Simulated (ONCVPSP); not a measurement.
# An ONCV potential for hydrogen, from input to tests

Do these settings give a usable potential? It is generated, then checked for transferability, scattering, ghosts and hardness.

The numbers are computed with ONCVPSP 4.0.1.1 (patched build) (PBE, scalar-relativistic, spin-unpolarised reference atom).

## (1) Settings

The settings as typed:

| Item | Value |
| --- | --- |
| element | hydrogen (H, Z = 1) |
| type | optimised norm-conserving Vanderbilt (ONCV) |
| frozen core | none |
| valence charge | 1 |
| reference configuration | 1s0.5 (charge +0.5) |
| partial waves | 1s: rc 0.75 bohr, ncon 4, nbas 7, qcut 8 1/bohr, 2 projectors, debl 2.1 Ha; p scattering state at 0.06 Ha: rc 0.75 bohr, ncon 4, nbas 7, qcut 9.5 1/bohr, 3 projectors, debl 3.4 Ha |
| local potential | polynomial inside 0.70 bohr (lpopt 5, dvloc0 2 Ha) |
| core correction | not asked for |

## (2) Generating the potential

The input, H.dat:

```
# ATOM AND REFERENCE CONFIGURATION
# atsym  z   nc   nv     iexc    psfile
  H 1.00    0    1        4      upf
#
#   n    l    f
    1    0    0.50
#
# PSEUDOPOTENTIAL AND OPTIMIZATION
# lmax
    1
#
#   l,   rc,      ep,       ncon, nbas, qcut
    0    0.75    0.00    4    7    8.00
    1    0.75    0.06    4    7    9.50
#
# LOCAL POTENTIAL
# lloc, lpopt,  rc(5),   dvloc0
    4    5    0.70    2.00
#
# VANDERBILT-KLEINMAN-BYLANDER PROJECTORs
# l, nproj, debl
    0    2    2.10
    1    3    3.40
#
# MODEL CORE CHARGE
# icmod, fcfact, rcfact
    0    0.00    0.00
#
# LOG DERIVATIVE ANALYSIS
# epsh1, epsh2, depsh
   -2.00    5.00    0.02
#
# OUTPUT GRID
# rlmax, drl
    6.00    0.01
#
# TEST CONFIGURATIONS
# ncnf
    1
# nvcnf
#   n    l    f
    1
    1    0    1.00
#
```

Command:

```bash
$ oncvpsp.x < H.dat > H.out
```

Output in H.out (without the consistency checks and plot data):

```text
ONCVPSP  (Optimized Norm-Conservinng Vanderbilt PSeudopotential)
scalar-relativistic version 4.0.1.1, modified

#   n    l    f        energy (Ha)
    1    0    0.50    -4.6601318E-01

Reference configufation results
  iterations    13
  all-electron total energy (Ha)   -2.83946893D-01

Begin loop to  construct optimized pseudo wave functions
and semi-local pseudopoentials for all angular momenta

   Wellstate for l =  0  n =  2
     eigenvalue =   1.6340
     asymptotic potential =   2.1340
     half-point radius =  1.8623

Calculating optimized projector #   1

 for l=   0

    Fraction of norm inside rc  0.215037
    Optimizing pswf for qcut=   8.02 a_B^-1,  ecut=  32.12 Ha
    Residual kinetic energy error=  4.26D-04 Ha

    Energy error per electron        Cutoff
         Ha          eV             Ha
         0.01000     0.27211       12.03
         0.00100     0.02721       26.26
         0.00010     0.00272       80.80
         0.00001     0.00027      197.01

Calculating optimized projector #   2

 for l=   0

    Fraction of norm inside rc  0.137047
    Optimizing pswf for qcut=   8.02 a_B^-1,  ecut=  32.12 Ha
    Residual kinetic energy error=  6.27D-04 Ha

    Energy error per electron        Cutoff
         Ha          eV             Ha
         0.01000     0.27211       14.20
         0.00100     0.02721       29.27
         0.00010     0.00272       44.32
         0.00001     0.00027      157.92

   Wellstate for l =  1  n =  2
     eigenvalue =   0.0600
     asymptotic potential =   0.5600
     half-point radius =  5.5450

   Wellstate for l =  1  n =  3
     eigenvalue =   3.4600
     asymptotic potential =   3.9600
     half-point radius =  1.9268

   Wellstate for l =  1  n =  4
     eigenvalue =   6.8600
     asymptotic potential =   7.3600
     half-point radius =  1.9725

Calculating optimized projector #   1

 for l=   1

    Fraction of norm inside rc  0.004342
    Optimizing pswf for qcut=   9.52 a_B^-1,  ecut=  45.30 Ha
    Residual kinetic energy error=  4.50D-07 Ha

    Energy error per electron        Cutoff
         Ha          eV             Ha
         0.01000     0.27211        1.52
         0.00100     0.02721        4.13
         0.00010     0.00272       10.06
         0.00001     0.00027       22.32

Calculating optimized projector #   2

 for l=   1

    Fraction of norm inside rc  0.061158
    Optimizing pswf for qcut=   9.52 a_B^-1,  ecut=  45.30 Ha
    Residual kinetic energy error=  1.46D-05 Ha

    Energy error per electron        Cutoff
         Ha          eV             Ha
         0.01000     0.27211        9.42
         0.00100     0.02721       14.04
         0.00010     0.00272       33.28
         0.00001     0.00027       47.86

Calculating optimized projector #   3

 for l=   1

    Fraction of norm inside rc  0.061715
    Optimizing pswf for qcut=   9.52 a_B^-1,  ecut=  45.30 Ha
    Residual kinetic energy error=  5.55D-05 Ha

    Energy error per electron        Cutoff
         Ha          eV             Ha
         0.01000     0.27211       14.31
         0.00100     0.02721       18.81
         0.00010     0.00272       41.67
         0.00001     0.00027       55.67

Construct Vanderbilt / Kleinmman-Bylander projectors

B matrix Hermiticity error, ll=   0
   1   2    4.6752E-05

  Orthonormal projector coefficients -6.8176E+00 -2.5479E+00

B matrix Hermiticity error, ll=   1
   1   2    8.8990E-06
   1   3   -2.6973E-05
   2   3    7.0150E-05

  Orthonormal projector coefficients -1.5796E+02 -2.7577E+00 -9.6039E-01

Pseudoatom total energy   -0.283905

Diagnostic tests using Vanderbilt-Kleinman-Bylander pseudopotentials
  1 or more projectors used as specified by nproj input data

   l    rcore       rmatch      e in        delta e   norm test  slope test

   0   0.7525286   0.7753770  -0.4660132  -0.0000048   1.0000099   1.0000011
   0   0.7525286   0.7753770   1.6339868   0.0000051   1.0000780   1.0000780

   1   0.7525286   0.7753770   0.0600000  -0.0023637   1.0001087   1.0001087
   1   0.7525286   0.7753770   3.4600000  -0.0027279   1.0001783   1.0001783
   1   0.7525286   0.7753770   6.8600000  -0.0030757   1.0002901   1.0002901

 Testing for bound ghosts
   n   l    E NL Schr. Eq   E Basis Diag.   E Cutoff

   1   0       -0.466018       -0.243182    329.06

   2   1       -0.060163        1.194989    528.05

 Testing for highly-localized positive-energy ghosts
       l    <radius>/rc     E Basis Diag.   E Cutoff

       1        0.961297       82.338428    528.05  WARNING - GHOST(+)

Test configuration 0

   n   l     f        eae           eps        diff
   1   0  0.5000   -0.46601318   -0.46601797   -4.78D-06

    Total energies and differences
      AE_ref= -2.83946893D-01  AE_tst= -2.83946893D-01  dif=  0.00D+00
      PS_ref= -2.83904670D-01  PS_tst= -2.83904670D-01  dif= -1.94D-15
      PSP excitation error=  1.94D-15

Test configuration 1

   n   l     f        eae           eps        diff
   1   0  1.0000   -0.23860194   -0.23863014   -2.82D-05

    Total energies and differences
      AE_ref= -2.83946893D-01  AE_tst= -4.58934602D-01  dif= -1.75D-01
      PS_ref= -2.83904670D-01  PS_tst= -4.58903775D-01  dif= -1.75D-01
      PSP excitation error=  1.14D-05
```

It took 3.3 s on 1 thread of Neoverse-N1, shared host.

Partial waves on a coarse radial grid (AE all-electron, PS pseudo):

| r (bohr) | 1s AE | 1s PS |
| --- | --- | --- |
| 0.038 | 0.0790 | 0.0682 |
| 0.075 | 0.1501 | 0.1335 |
| 0.113 | 0.2175 | 0.1986 |
| 0.150 | 0.2778 | 0.2595 |
| 0.188 | 0.3347 | 0.3189 |
| 0.225 | 0.3854 | 0.3735 |
| 0.263 | 0.4331 | 0.4259 |
| 0.300 | 0.4752 | 0.4730 |
| 0.338 | 0.5146 | 0.5169 |
| 0.375 | 0.5491 | 0.5549 |
| 0.413 | 0.5811 | 0.5889 |
| 0.450 | 0.6091 | 0.6172 |
| 0.488 | 0.6345 | 0.6417 |
| 0.525 | 0.6565 | 0.6619 |
| 0.563 | 0.6764 | 0.6797 |
| 0.600 | 0.6932 | 0.6949 |
| 0.638 | 0.7081 | 0.7087 |
| 0.675 | 0.7203 | 0.7205 |
| 0.713 | 0.7309 | 0.7309 |
| 0.750 | 0.7392 | 0.7392 |
| 0.788 | 0.7460 | 0.7460 |
| 0.825 | 0.7509 | 0.7509 |
| 0.863 | 0.7545 | 0.7545 |
| 0.900 | 0.7565 | 0.7565 |
| 0.938 | 0.7572 | 0.7572 |
| 0.975 | 0.7567 | 0.7567 |

## (3) Transferability, from the output's test configurations

Energies count from the reference configuration 1s0.5; the error is all-electron less pseudo.

| valence configuration | charge | ΔE all-electron (eV) | error AE − PS (meV) |
| --- | --- | --- | --- |
| 1s1 | 0 | -4.762 | +0.3 |

## (4) Logarithmic derivatives

Taken from the files of the generation run. The phase is arctan(r·R′/R) of the radial function R, unwrapped, with energies in Ha. A pole is an energy at which the radial function vanishes at the test radius. The pseudo phase is shifted by a multiple of π to meet the all-electron one at the reference energy. Levels narrower than the energy grid can be missing from the poles. The last column is the largest difference on the grid between −0.5 and +0.5 Ha.

| channel | radius (bohr) | reference (Ha) | poles AE | poles PS | window around the reference with phases within 0.05 rad (Ha) | largest difference near zero (rad) |
| --- | --- | --- | --- | --- | --- | --- |
| s | 0.76 | -0.47 | none | none | the whole range | 0.000 |
| p | 0.76 | 0.06 | none | none | the whole range | 0.001 |

Phases (rad) along the scan:

| E (Ha) | p AE | p PS | s AE | s PS |
| --- | --- | --- | --- | --- |
| -1.98 | 0.821 | 0.821 | -0.035 | -0.035 |
| -1.62 | 0.780 | 0.780 | -0.194 | -0.194 |
| -1.26 | 0.735 | 0.735 | -0.354 | -0.354 |
| -0.90 | 0.684 | 0.683 | -0.509 | -0.509 |
| -0.54 | 0.626 | 0.626 | -0.652 | -0.652 |
| -0.18 | 0.562 | 0.561 | -0.780 | -0.780 |
| 0.18 | 0.490 | 0.489 | -0.892 | -0.892 |
| 0.54 | 0.409 | 0.408 | -0.990 | -0.990 |
| 0.90 | 0.320 | 0.319 | -1.074 | -1.074 |
| 1.26 | 0.221 | 0.220 | -1.147 | -1.147 |
| 1.62 | 0.114 | 0.114 | -1.210 | -1.210 |
| 1.98 | 0.001 | 0.000 | -1.265 | -1.265 |
| 2.34 | -0.116 | -0.117 | -1.314 | -1.314 |
| 2.70 | -0.235 | -0.236 | -1.358 | -1.358 |
| 3.06 | -0.352 | -0.353 | -1.397 | -1.397 |
| 3.42 | -0.464 | -0.464 | -1.433 | -1.433 |
| 3.78 | -0.569 | -0.569 | -1.466 | -1.466 |
| 4.14 | -0.665 | -0.666 | -1.497 | -1.497 |
| 4.50 | -0.753 | -0.753 | -1.526 | -1.526 |
| 4.86 | -0.832 | -0.832 | -1.554 | -1.554 |

## (5) Plane-wave cutoff and ghosts

From the same output: the cutoffs (Ha) at which the residual kinetic energy of the hardest occupied pseudo-wave falls to 1 and 0.1 mHa per electron are 26 Ha and 81 Ha.

The program's own ghost test: no bound ghost flagged; GHOST(+) flagged for p at 2240.5 eV.

Cutoff (Ha) at which the first wave of each channel reaches a given error (Ha per electron):

| error | s | p |
| --- | --- | --- |
| 1.0e-02 | 12.0 | 1.5 |
| 3.2e-03 | 18.9 | 2.5 |
| 1.0e-03 | 26.3 | 4.1 |
| 3.2e-04 | 34.6 | 6.5 |
| 1.0e-04 | 80.8 | 10.1 |
| 3.2e-05 | 169.7 | 15.4 |
| 1.0e-05 | 197.0 | 22.3 |

## (6) Outcome

| quantity | value |
| --- | --- |
| cutoffs for 1 and 0.1 mHa per electron, occupied waves | 26 Ha and 81 Ha |
| bound ghosts | none found |
| GHOST(+) flags | p at 2241 eV |
| largest test error (AE − PS) | +0.3 meV, for 1s1 |
| largest phase difference near zero energy, channels read | 0.001 rad |

**Reading.** By total energies transferability is very good: the largest error is 0.3 meV on 4.8 eV, for 1s1. It counts as of middling hardness, with 26 Ha needed at the looser tolerance. The tighter tolerance needs 81 Ha, and converged work needs a cutoff nearer that. It is free of bound ghosts as far as tested. Near zero energy the phases of the channels with partial waves agree within 0.001 rad. The program also flags highly localised states, GHOST(+) (p). These are tests on the free atom; a crystal test is still owed.
